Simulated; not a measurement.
# HF/STO-3G run of C4H5N ((Z)-2-Butenenitrile)

Aim: the electronic atomisation energy of C4H5N ((Z)-2-Butenenitrile) at HF/STO-3G, from 4 runs. 

Program for the calculation: unnamed code.

39 further runs of the same task are left out: 39 set aside as unsound or not needed. Runs told in other sessions of the task aren't counted.

### 1 Starting point

C4H5N has 10 atoms, charge 0, and is taken as a singlet. As SMILES, `C/C=C\C#N`. The shape is that of a PBE0-D4/def2-TZVP optimisation.

Bond lengths: C1–C2 1.482 Å, C2–C3 1.335 Å, C3–C4 1.422 Å, C4–N5 1.153 Å, C1–H6 1.090 Å, C1–H7 1.094 Å, C1–H8 1.094 Å, C2–H9 1.087 Å, C3–H10 1.084 Å. Some angles: C1–C2–C3 125.9°, C2–C3–C4 122.8°, C3–C4–N5 179.4°, C1–C2–H9 117.0°, C3–C2–H9 117.1°, C2–C1–H6 112.1°, C2–C1–H7 110.3°, C2–C1–H8 110.3°, C2–C3–H10 121.1°, C4–C3–H10 116.1°.

### 2 The energy at HF/STO-3G

Input file molecule.yaml:

```yaml
crystal:
  periodic: [false, false, false]
  atoms:
    - symbol: C
      position_ang: [-0.874350, -0.903410, 0.329390]
    - symbol: C
      position_ang: [0.499540, -0.370780, 0.490720]
    - symbol: C
      position_ang: [1.000340, 0.703190, -0.123930]
    - symbol: C
      position_ang: [0.245920, 1.488860, -1.037750]
    - symbol: N
      position_ang: [-0.355550, 2.133460, -1.780250]
    - symbol: H
      position_ang: [-1.464900, -0.309790, -0.368830]
    - symbol: H
      position_ang: [-0.841030, -1.937140, -0.028320]
    - symbol: H
      position_ang: [-1.388710, -0.925420, 1.295110]
    - symbol: H
      position_ang: [1.158350, -0.903380, 1.171210]
    - symbol: H
      position_ang: [2.020400, 1.024390, 0.052650]
basis:
  gaussian:
    orbitals: STO-3G
hamiltonian:
  xc: hf
accuracy: high
output: {orbitals: {seedname: orbitals}}
```

Launch:

```
$ dft run molecule.yaml --threads 1 --pin off --max-ram 3480MiB --events-out events.jsonl --progress --plain --runs-dir runs
```

Output:

```text
Warning: RAYON_NUM_THREADS=1 ignored (pool sized by the plan → 1); use --threads N
Functional definition: HF
  name "HF"
  exchange = exact_x
  correlation = 0
616 factors; integrals over basis functions are off by at most 2.0e-9 eV
mean field evaluation 1: about -5607.4924 eV, gradient 3.4e1 eV
mean field evaluation 2: about -5607.6401 eV, gradient 3.4e1 eV
mean field evaluation 4: about -5611.2902 eV, gradient 2.8e0 eV
mean field evaluation 8: about -5611.3287 eV, gradient 2.6e-5 eV
mean field -5611.32610930 eV, -206.2124310235 hartree, gradient 9.0e-8 eV, S^2 0.000000; 0 other end points of the search recorded, 0 dependent functions left out
reference -5611.32610930 eV, -206.2124310235 hartree; 18, 18 occupied and 12, 12 virtual orbitals, 616 factors
Total energy: -5611.32610930 eV, -206.2124310235 hartree
```

Run time: 0.28 s. Hardware: 1 thread of Arm Neoverse V1, shared host.

### 3 The C atom, same level

Input file molecule.yaml:

```yaml
crystal:
  periodic: [false, false, false]
  atoms:
    - symbol: C
      position_ang: [0.000000, 0.000000, 0.000000]
basis:
  gaussian: {orbitals: STO-3G}
hamiltonian: {xc: hf}
accuracy: high
magnetization: {spin_polarized: true, initial_magnetization: 2}
```

Launch:

```
$ dft run molecule.yaml --threads 1 --pin off --max-ram 3480MiB --events-out events.jsonl --progress --plain --runs-dir runs
```

Output:

```text
Warning: RAYON_NUM_THREADS=1 ignored (pool sized by the plan → 1); use --threads N
[... 4 set-up lines as earlier in the session ...]
15 factors; integrals over basis functions are off by at most 9.8e-10 eV
mean field evaluation 1: about -1012.2198 eV, gradient 0.0e0 eV
mean field evaluation 2: about -1012.2198 eV, gradient 0.0e0 eV
mean field -1012.21982732 eV, -37.1983925466 hartree, gradient 0.0e0 eV, S^2 2.000000; 2 other end points of the search recorded, 0 dependent functions left out
reference -1012.21982732 eV, -37.1983925466 hartree; 4, 2 occupied and 1, 3 virtual orbitals, 15 factors
Total energy: -1012.21982732 eV, -37.1983925466 hartree
```

It took 0.04 s on 1 thread of Arm Neoverse V1, shared host.

### 4 The H atom

Input file run.yaml:

```yaml
crystal:
  periodic: [false, false, false]
  atoms:
    - {symbol: H, position_ang: [0.000000, 0.000000, 0.000000]}
basis:
  gaussian:
    orbitals: STO-3G
magnetization:
  spin_polarized: true
  initial_magnetization: 1
hamiltonian:
  xc: hf
accuracy: high
```

Run the same way, it converges to -0.46658 Eh (log not shown).

### 5 The N atom at the same level

Input file job.yaml:

```yaml
crystal:
  periodic: [false, false, false]
  atoms:
    - {symbol: N, position_ang: [0.000000, 0.000000, 0.000000]}
basis:
  gaussian:
    orbitals: STO-3G
magnetization:
  spin_polarized: true
  initial_magnetization: 3
hamiltonian:
  xc: hf
accuracy: high
```

Launch:

```
$ dft run job.yaml --threads 1 --pin off --max-ram 3480MiB --events-out events.jsonl --progress --plain --runs-dir runs
```

Output:

```text
Warning: RAYON_NUM_THREADS=1 ignored (pool sized by the plan → 1); use --threads N
[... 4 set-up lines as earlier in the session ...]
15 factors; integrals over basis functions are off by at most 1.1e-9 eV
mean field evaluation 1: about -1461.7687 eV, gradient 1.8e-14 eV
mean field evaluation 2: about -1461.7687 eV, gradient 0.0e0 eV
mean field -1461.76873496 eV, -53.7190101874 hartree, gradient 0.0e0 eV, S^2 3.750000; 0 other end points of the search recorded, 0 dependent functions left out
reference -1461.76873496 eV, -53.7190101874 hartree; 5, 2 occupied and 0, 3 virtual orbitals, 15 factors
Total energy: -1461.76873496 eV, -53.7190101874 hartree
```

It took 0.04 s on 1 thread of Arm Neoverse V1, shared host.

### 6 Results

At HF/STO-3G:

| quantity | value |
| --- | --- |
| molecule: total energy | -206.21243 Eh |
| molecule: HOMO energy | -8.64 eV |
| molecule: LUMO energy | 6.23 eV |
| molecule: HOMO–LUMO gap | 14.87 eV |
| C atom: total energy | -37.19839 Eh |
| C atom: ⟨S²⟩ | 2.000 |
| H atom: total energy | -0.46658 Eh |
| H atom: ⟨S²⟩ | 0.750 |
| N atom: total energy | -53.71901 Eh |
| N atom: ⟨S²⟩ | 3.750 |
| electronic atomisation energy | 37.196 eV |

In words: Taking the molecule apart into free atoms costs 37.20 eV (3589 kJ/mol), before zero-point energy and without spin-orbit coupling. Hartree–Fock lacks the correlation of the bonding pairs, which as a rule makes this value much too low; in minimal bases other errors can mask that. In a minimal basis such a difference can be off by several eV, whatever the method.
